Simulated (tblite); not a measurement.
# [C2H6CuSe2]− ([Cu(SeMe)2]-) at GFN1-xTB (ALPB dmf, solution state bar1mol)

Aim: the vertical singlet–triplet gap of [C2H6CuSe2]− ([Cu(SeMe)2]-) at GFN1-xTB (ALPB dmf, solution state bar1mol), from 2 runs. The job is set up through an ASE script.

The calculation is run with tblite 0.8.0.

6 further runs of the same task are left out: 6 set aside as unsound or not needed.

## 1. The structure to begin with

[C2H6CuSe2]− has 11 atoms, charge -1, and is taken as a singlet. SMILES: `C[Se][Cu-][Se]C`. Geometry: a GFN2-xTB relaxation, a rough one for these elements and not checked as a minimum. This is one conformer, not always the lowest.

Bond lengths: Cu1–Se2 2.319 Å, Se2–C3 1.962 Å, Cu1–Se7 2.319 Å, Se7–C8 1.962 Å, C3–H4 1.087 Å, C3–H5 1.088 Å, C3–H6 1.088 Å, C8–H9 1.087 Å, C8–H10 1.088 Å, C8–H11 1.087 Å. Some angles: Cu1–Se2–C3 97.8°, Se2–Cu1–Se7 179.7°, Cu1–Se7–C8 97.8°, Se2–C3–H4 108.8°, Se2–C3–H5 108.1°, Se2–C3–H6 109.0°, Se7–C8–H9 108.9°, Se7–C8–H10 108.1°, Se7–C8–H11 108.9°, H4–C3–H5 110.3°.

## 2. Energy and forces at GFN1-xTB (ALPB dmf, solution state bar1mol)

start.xyz

```xyz
11

Cu    -0.072430    -0.036080    -0.001060
Se    -0.073060    -0.060580     2.318210
C      0.848840    -1.774940     2.566290
H      0.264710    -2.558250     2.089110
H      0.931910    -1.963090     3.634240
H      1.836530    -1.713570     2.115310
Se    -0.064120    -0.004700    -2.319900
C     -0.818350     1.790010    -2.565660
H     -1.804850     1.822810    -2.109450
H     -0.888890     1.982950    -3.633790
H     -0.160290     2.515430    -2.093300
```

script.py

```python
import json
import numpy as np
from ase.io import read
from tblite.ase import TBLite
from ase.units import Hartree
from ase.units import Debye

atoms = read("start.xyz")
start = atoms.get_positions()

atoms.calc = TBLite(
    method="GFN1-xTB",
    charge=-1,
    spin_polarization=1.0,
    solvation=("alpb", "dmf", "bar1mol"),
)
print(f"Potential energy: {atoms.get_potential_energy() / Hartree:.6f} Eh")
print(f"Dipole: {np.linalg.norm(atoms.get_dipole_moment()) / Debye:.4f} D")
for a, q in zip(atoms, atoms.get_charges()):
    print(f"{a.symbol}{a.index + 1} {q:+.4f}")
print("Forces (eV/angstrom):")
for a, F in zip(atoms, atoms.get_forces()):
    print(f"{a.symbol:<2} {F[0]:11.6f} {F[1]:11.6f} {F[2]:11.6f}")
json.dump(dict(energy=atoms.get_potential_energy(), forces=atoms.get_forces().tolist(), dipole=atoms.get_dipole_moment().tolist(), charges=atoms.get_charges().tolist(),
               symbols=atoms.get_chemical_symbols(), start=start.tolist(), final=atoms.positions.tolist()), open("results.json", "w"))
```

On the command line:

```
$ python script.py
```

Standard output:

```text
------------------------------------------------------------
  cycle        total energy    energy error   density error
------------------------------------------------------------
      1     -18.97629274829  -1.9078825E+01   3.7845600E-01
      2     -18.99751534251  -2.1222594E-02   2.3365991E-01
      3     -18.99757571202  -6.0369516E-05   2.7763572E-02
      4     -18.99806862430  -4.9291228E-04   3.6677420E-03
      5     -18.99808625204  -1.7627732E-05   8.9128055E-04
      6     -18.99808675662  -5.0458105E-07   5.7025143E-05
      7     -18.99808676396  -7.3417681E-09   1.3590063E-05
------------------------------------------------------------

 total:                                   0.009 sec
Potential energy: -18.998087 Eh
Dipole: 0.3282 D
Cu1 -0.3629
Se2 -0.1788
C3 -0.0996
H4 -0.0101
H5 -0.0198
H6 -0.0102
Se7 -0.1788
C8 -0.0996
H9 -0.0102
H10 -0.0199
H11 -0.0101
Forces (eV/angstrom):
Cu   -0.000246    0.002291   -0.005594
Se   -0.124448    0.215375   -0.230368
C    -0.059202    0.107049   -0.201601
H     0.176861   -0.184540    0.149585
H     0.005018   -0.006397   -0.074751
H     0.053680   -0.238586    0.144876
Se    0.086089   -0.245177    0.223340
C     0.055713   -0.112206    0.196450
H    -0.031487    0.248097   -0.143345
H    -0.007074    0.011296    0.082184
H    -0.154903    0.202797   -0.140777
```

Run time: 0.62 s. Hardware: 1 thread of Arm Neoverse V1, shared host.

## 3. The triplet, same level

geom.xyz

```xyz
11

Cu    -0.072430    -0.036080    -0.001060
Se    -0.073060    -0.060580     2.318210
C      0.848840    -1.774940     2.566290
H      0.264710    -2.558250     2.089110
H      0.931910    -1.963090     3.634240
H      1.836530    -1.713570     2.115310
Se    -0.064120    -0.004700    -2.319900
C     -0.818350     1.790010    -2.565660
H     -1.804850     1.822810    -2.109450
H     -0.888890     1.982950    -3.633790
H     -0.160290     2.515430    -2.093300
```

script.py

```python
import json
import numpy as np
from ase.io import read
from tblite.ase import TBLite
from ase.units import Debye

system = read("geom.xyz")
start = system.get_positions()

system.calc = TBLite(
    method="GFN1-xTB",
    charge=-1,
    multiplicity=3,
    spin_polarization=1.0,
    solvation=("alpb", "dmf", "bar1mol"),
)
print(f"E: {system.get_potential_energy():.6f} eV")
print(f"Dipole: {np.linalg.norm(system.get_dipole_moment()) / Debye:.4f} D")
print("Charges:", np.round(system.get_charges(), 4))
print("Forces (eV/angstrom):")
for a, F in zip(system, system.get_forces()):
    print(f"{a.symbol:<2} {F[0]:11.6f} {F[1]:11.6f} {F[2]:11.6f}")
json.dump(dict(energy=system.get_potential_energy(), forces=system.get_forces().tolist(), dipole=system.get_dipole_moment().tolist(), charges=system.get_charges().tolist(),
               symbols=system.get_chemical_symbols(), start=start.tolist(), final=system.positions.tolist()), open("results.json", "w"))
```

On the command line:

```
$ python script.py
```

Standard output:

```text
------------------------------------------------------------
  cycle        total energy    energy error   density error
------------------------------------------------------------
      1     -18.86132350755  -1.8963856E+01   4.0121318E-01
      2     -18.86935389873  -8.0303912E-03   2.4294332E-01
      3     -18.86952716510  -1.7326638E-04   1.3225949E-02
      4     -18.86971197036  -1.8480526E-04   5.0301487E-03
      5     -18.86918780017   5.2417019E-04   1.0001207E-02
      6     -18.86968097580  -4.9317562E-04   4.0923729E-03
      7     -18.86975038051  -6.9404716E-05   6.5648811E-04
      8     -18.86975096404  -5.8352381E-07   2.3641021E-04
      9     -18.86975104244  -7.8398859E-08   4.3353039E-05
     10     -18.86975104439  -1.9513990E-09   1.6929032E-05
------------------------------------------------------------

 total:                                   0.011 sec
E: -513.472080 eV
Dipole: 0.2998 D
Charges: [-0.4485 -0.065  -0.1345 -0.0236 -0.0296 -0.0231 -0.065  -0.1345 -0.0235
 -0.0296 -0.0231]
Forces (eV/angstrom):
Cu   -0.029539   -0.013806   -0.006817
Se   -0.672286    1.349873   -1.292401
C     0.615721   -1.226881    0.453177
H     0.172460   -0.089702    0.064129
H     0.077291   -0.139970    0.015971
H    -0.036716   -0.172282    0.068318
Se    0.612431   -1.390108    1.287141
C    -0.551445    1.256094   -0.458057
H     0.037492    0.185601   -0.058128
H    -0.064437    0.151941   -0.008272
H    -0.160973    0.089240   -0.065061
```

Run time: 0.62 s. Hardware: 1 thread of Arm Neoverse V1, shared host.

## 4. Results

Level: GFN1-xTB (ALPB dmf, solution state bar1mol).

| quantity | value |
| --- | --- |
| singlet: total energy | -18.99809 Eh |
| singlet: largest force on an atom | 0.343 eV/Å |
| triplet: total energy | -18.86975 Eh |
| triplet: largest force on an atom | 1.991 eV/Å |
| vertical energy of the triplet above the singlet | 3.492 eV |

At this shape the triplet lies 3.49 eV (337 kJ/mol) above the singlet. The largest force (singlet) is 0.34 eV/Å: the shape isn't a stationary point for this species at this level. Mulliken charges (singlet) run from -0.36 on Cu1 to -0.01 on H4.
